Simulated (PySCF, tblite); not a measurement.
# imidazole-4-carboxaldehyde (C₄H₄N₂O): isotopologues and vibrational averages

How do isotopes change the rotational constants and shieldings of imidazole-4-carboxaldehyde (C₄H₄N₂O) (`O=Cc1cnc[nH]1`)?

Computed with tblite 0.8.0 (tight binding) and PySCF 2.14.0 (DFT, with response routines of our own); each step states its level. Atoms count from 0 throughout.

## Step 1: The molecule as given

11 atoms, charge 0, multiplicity 1; geometry from: force field or distance geometry start.

Bonds of the start (Å): C1–C2 1.41, C1–H7 1.13, C2–C3 1.43, C2–N6 1.37, C3–H8 1.06, C3–N4 1.36, C5–H9 1.09, C5–N6 1.37, N4–C5 1.35, N6–H10 1.06, O0–C1 1.30.

## Step 2: GFN2-xTB relaxation, lowest of a short conformer search

What the job is given:

```
{"job": {"xc": "GFN2-xTB", "basis": "xTB", "kind": "relax"}, "charge": 0, "multiplicity": 1}
O      2.316100    -1.424200    -0.135300
C      1.807300    -0.232700    -0.063600
C      0.423600     0.031500     0.012000
C     -0.174700     1.325200     0.079400
N     -1.519700     1.101600     0.121600
C     -1.783600    -0.212500    -0.042700
N     -0.591800    -0.883300    -0.107600
H      2.502600     0.650000     0.077100
H      0.318800     2.250200     0.210200
H     -2.780400    -0.663800    -0.059800
H     -0.496400    -1.931400    -0.195100
```

Command:

```console
OMP_NUM_THREADS=1 python ens_run.py task.json out
```

The driver reads the study from task.json and runs its stages one after another.

What it wrote:

```text
step      E/eV     max force
  0    -557.12687    5.024
  1    -557.46054    4.619
  2    -557.61444    1.038
  3    -557.66142    0.651
  4    -557.69084    0.277
  5    -557.69366    0.170
  6    -557.69528    0.161
  7    -557.69676    0.172
  8    -557.69848    0.130
  9    -557.69948    0.093
 10    -557.70018    0.096
 11    -557.70082    0.090
 12    -557.70158    0.080
 13    -557.70257    0.087
 14    -557.70383    0.105
 15    -557.70510    0.111
 16    -557.70598    0.067
 17    -557.70641    0.060
 18    -557.70662    0.049
 19    -557.70681    0.041
 20    -557.70699    0.041
 21    -557.70712    0.035
 22    -557.70718    0.021
 23    -557.70720    0.012
 24    -557.70721    0.007
 25    -557.70721    0.006
 26    -557.70722    0.006
 27    -557.70722    0.006
 28    -557.70722    0.005
 29    -557.70723    0.002
```

Gain 0.580 eV; displacement 0.08 Å root mean square.

## Step 3: Tight optimisation and Hessian

What the job is given:

```
{"job": {"xc": "PBE0", "basis": "pcSseg-1", "grid": 2, "temperatures": [200, 250], "kind": "geom"}, "charge": 0, "multiplicity": 1}
O      2.232661    -1.430207    -0.148588
C      1.826983    -0.295273    -0.038015
C      0.434314     0.070039    -0.002142
C     -0.216852     1.287430     0.114466
N     -1.549000     1.104549     0.096660
C     -1.735684    -0.188566    -0.027552
N     -0.575840    -0.860126    -0.091713
H      2.515353     0.565221     0.045480
H      0.208843     2.266280     0.208054
H     -2.698891    -0.656951    -0.072996
H     -0.420189    -1.851715    -0.187509
```

What it wrote:

```text
step   0  E = -9228.2865521 eV  max force = 0.61843
step   1  E = -9228.3037515 eV  max force = 0.09723
step   2  E = -9228.3041253 eV  max force = 0.01648
step   3  E = -9228.3041366 eV  max force = 0.00180
step   4  E = -9228.3041368 eV  max force = 0.00043
step   5  E = -9228.3041368 eV  max force = 0.00043
step   6  E = -9228.3041368 eV  max force = 0.00011
harmonic wavenumbers (cm-1): 152.7 193.3 309.3 511.4 640.4 664.7 702.2 782.9 865.3 891.0 939.5 1020.4 1034.5 1115.9 1174.7 1264.9 1325.9 1392.2 1407.3 1474.5 1514.6 1613.9 1785.9 2967.6 3257.0 3269.1 3637.8
```

It took 21 min on 1 thread of Arm Neoverse N1, shared host; peak memory 0.6 GiB.

## Step 4: Displacements along the modes, parent

What the job is given:

```
{"job": {"xc": "PBE0", "basis": "pcSseg-1", "grid": 2, "temperatures": [200, 250], "kind": "vib", "mass_numbers": [16, 12, 12, 12, 14, 12, 14, 1, 1, 1, 1]}, "charge": 0, "multiplicity": 1}
O      2.197692    -1.444443    -0.148665
C      1.828300    -0.293709    -0.037886
C      0.433508     0.086010    -0.001332
C     -0.225635     1.294730     0.115092
N     -1.568885     1.112648     0.097687
C     -1.738792    -0.189020    -0.027602
N     -0.567745    -0.848509    -0.091221
H      2.549377     0.546022     0.042918
H      0.213165     2.281362     0.210083
H     -2.696828    -0.692592    -0.076082
H     -0.402460    -1.841816    -0.186847
```

What it wrote:

```text
mode    cm-1    km/mol   phi_rrr   E(+)/cm-1  E(-)/cm-1
  1    152.74    11.31       0.2      28.29      28.24
  2    193.29    22.01      30.7      36.37      34.12
  3    309.30    14.79       0.6      56.97      56.97
  4    511.37     0.02      37.0      93.38      90.73
  5    640.38    58.75      -0.1     118.15     117.96
  6    664.65    43.21      -0.1     119.72     119.77
  7    702.19    17.21       0.6     129.35     129.39
  8    782.92    51.47      33.5     142.19     139.76
  9    865.28    18.20      -0.9     158.91     159.09
 10    891.02    12.29      -0.3     163.22     163.41
 11    939.55     3.50       2.2     169.20     169.05
 12   1020.40     0.07       0.7     185.03     185.11
 13   1034.50    12.24      80.0     189.15     183.38
 14   1115.89    70.04      88.5     204.80     198.46
 15   1174.65    44.09    -108.7     207.74     215.58
 16   1264.89     3.81     -41.2     226.57     229.45
 17   1325.94     6.20     186.3     245.65     232.24
 18   1392.24    25.99     -51.6     249.03     252.71
 19   1407.29   109.83    -104.2     249.61     257.11
 20   1474.49     9.43     -34.6     264.36     266.87
 21   1514.61    15.03      35.6     274.05     271.45
 22   1613.88    49.33     -53.1     288.72     292.55
 23   1785.92   359.06     522.4     341.04     303.49
 24   2967.64    86.20    1964.2     610.51     469.64
 25   3257.01     1.11   -1908.4     523.08     660.10
 26   3269.13     1.99    1912.6     662.41     525.14
 27   3637.78   109.97   -2324.0     578.53     745.19
```

Run time: 24 min. Hardware: 1 thread of Arm Neoverse N1, shared host; peak memory 0.77 GiB.

## Step 5: Displacements along the modes, 13C at atom 5

The job, as its differences from that of step 4:

```diff
@@ -1,2 +1,2 @@
-{"job": {"xc": "PBE0", "basis": "pcSseg-1", "grid": 2, "temperatures": [200, 250], "kind": "vib", "mass_numbers": [16, 12, 12, 12, 14, 12, 14, 1, 1, 1, 1]}, "charge": 0, "multiplicity": 1}
+{"job": {"xc": "PBE0", "basis": "pcSseg-1", "grid": 2, "temperatures": [200, 250], "kind": "vib", "mass_numbers": [16, 12, 12, 12, 14, 13, 14, 1, 1, 1, 1]}, "charge": 0, "multiplicity": 1}
 O      2.197692    -1.444443    -0.148665
```

What it wrote:

```text
mode    cm-1    km/mol   phi_rrr   E(+)/cm-1  E(-)/cm-1
  1    152.64    11.30       0.2      28.27      28.21
  2    192.60    21.81     -30.4      34.00      36.24
  3    308.38    14.77       0.6      56.81      56.82
  4    510.97     0.02      36.9      93.30      90.66
  5    638.54    57.42      -0.1     117.45     117.26
  6    664.36    38.24      -0.1     119.65     119.70
  7    698.44    23.13       0.6     129.31     129.36
  8    781.29    51.88      33.7     141.90     139.46
  9    856.46    15.92      -1.0     157.86     158.06
 10    890.15    14.99       0.3     163.55     163.38
 11    930.27     3.08       3.1     167.57     167.34
 12   1020.37     0.07       0.7     185.03     185.11
 13   1033.28    12.83      82.8     189.04     183.07
 14   1110.17    65.79     101.2     204.17     196.92
 15   1171.55    42.13    -105.2     207.30     214.89
 16   1262.84     1.95      44.2     229.20     226.09
 17   1324.08     6.84     181.3     245.12     232.07
 18   1384.05    76.84     -91.7     245.99     252.57
 19   1400.72    66.91       0.4     252.24     252.22
 20   1464.90     4.35     -81.5     260.97     266.84
 21   1495.74    17.50     -39.9     267.86     270.77
 22   1609.19    50.34     -76.3     287.06     292.56
 23   1785.87   358.30     522.7     341.04     303.47
 24   2967.64    86.21    1964.2     610.51     469.64
 25   3256.19     0.28    -469.8     572.08     605.85
 26   3258.69     2.81    1394.5     639.53     539.29
 27   3637.76   109.97   -2324.2     578.52     745.19
```

Wall time 24 min (1 thread of Arm Neoverse N1, shared host); peak memory 0.75 GiB.

## Step 6: Vibrational averages by isotopologue

What the job is given:

```
{"job": {"xc": "PBE0", "basis": "pcSseg-1", "grid": 2, "temperatures": [200, 250], "kind": "iso"}, "charge": 0, "multiplicity": 1}
O      2.197692    -1.444443    -0.148665
C      1.828300    -0.293709    -0.037886
C      0.433508     0.086010    -0.001332
C     -0.225635     1.294730     0.115092
N     -1.568885     1.112648     0.097687
C     -1.738792    -0.189020    -0.027602
N     -0.567745    -0.848509    -0.091221
H      2.549377     0.546022     0.042918
H      0.213165     2.281362     0.210083
H     -2.696828    -0.692592    -0.076082
H     -0.402460    -1.841816    -0.186847
```

What it wrote:

```text
parent
  Be/MHz 8428.325 2097.853 1679.754
  B0/MHz 8367.925 2085.645 1669.476
  ZPE/cm-1 17954.5
  <sigma>(0 K)/ppm -302.036 0.232 46.063 38.442 -52.403 40.179 81.190 21.134 23.264 23.422 21.958
13C at atom 5
  Be/MHz 8327.252 2075.48 1661.395
  B0/MHz 8268.54 2063.367 1651.241
  ZPE/cm-1 17903.6
  <sigma>(0 K)/ppm -302.030 0.230 46.066 38.443 -52.308 40.212 81.244 21.134 23.265 23.426 21.959
```

Rotational constants (MHz) at equilibrium and in the ground state:

| isotopologue | Be | B0 | zero-point change (cm⁻¹) |
| --- | --- | --- | --- |
| parent | 8428.3, 2097.9, 1679.8 | 8367.9, 2085.6, 1669.5 | 0.0 |
| 13C at atom 5 | 8327.3, 2075.5, 1661.4 | 8268.5, 2063.4, 1651.2 | -50.9 |

Shieldings of the first species (ppm): at equilibrium, the vibrational parts at 0 K, and the averages:

| atom | equilibrium | anharmonic | harmonic | 0 K | 200 K | 250 K |
| --- | --- | --- | --- | --- | --- | --- |
| O0 | -284.96 | 0.05 | -17.12 | -302.04 | -303.09 | -303.68 |
| C1 | 3.26 | 0.14 | -3.16 | 0.23 | 0.14 | 0.09 |
| C2 | 50.09 | -1.34 | -2.69 | 46.06 | 45.92 | 45.84 |
| C3 | 41.70 | -1.04 | -2.21 | 38.44 | 38.27 | 38.17 |
| N4 | -43.09 | -2.58 | -6.73 | -52.40 | -52.45 | -52.52 |
| C5 | 43.91 | -1.14 | -2.59 | 40.18 | 40.08 | 40.01 |
| N6 | 87.08 | -1.35 | -4.54 | 81.19 | 81.04 | 80.96 |
| H7 | 21.59 | -0.05 | -0.41 | 21.13 | 21.13 | 21.13 |
| H8 | 23.70 | -0.11 | -0.33 | 23.26 | 23.26 | 23.26 |
| H9 | 23.87 | -0.11 | -0.34 | 23.42 | 23.42 | 23.42 |
| H10 | 22.31 | -0.02 | -0.34 | 21.96 | 21.97 | 21.97 |

Isotope effects on the shieldings at 0 K (ppb; positive means more shielded):

| atom | 13C at atom 5 |
| --- | --- |
| O0 | 6 |
| C1 | -1 |
| C2 | 3 |
| C3 | 1 |
| N4 | 95 |
| C5 | 32 |
| N6 | 54 |
| H7 | 0 |
| H8 | 1 |
| H9 | 4 |
| H10 | 1 |

## Step 7: What came out

| quantity | value |
| --- | --- |
| point group | Cs |
| B0 of the first species | 8367.9, 2085.6, 1669.5 MHz |
| zero-point energy | 17954 cm⁻¹ |
| zero-point change of σ(O0) | -17.07 ppm |

Zero-point motion changes the shielding of O0 most, by -17.07 ppm. The largest secondary isotope effect is 95 ppb on N4, 1 bond from the change (13C at atom 5). The job flags a low mode; perturbation theory is less sure for low modes. Internal rotors are held in one well.
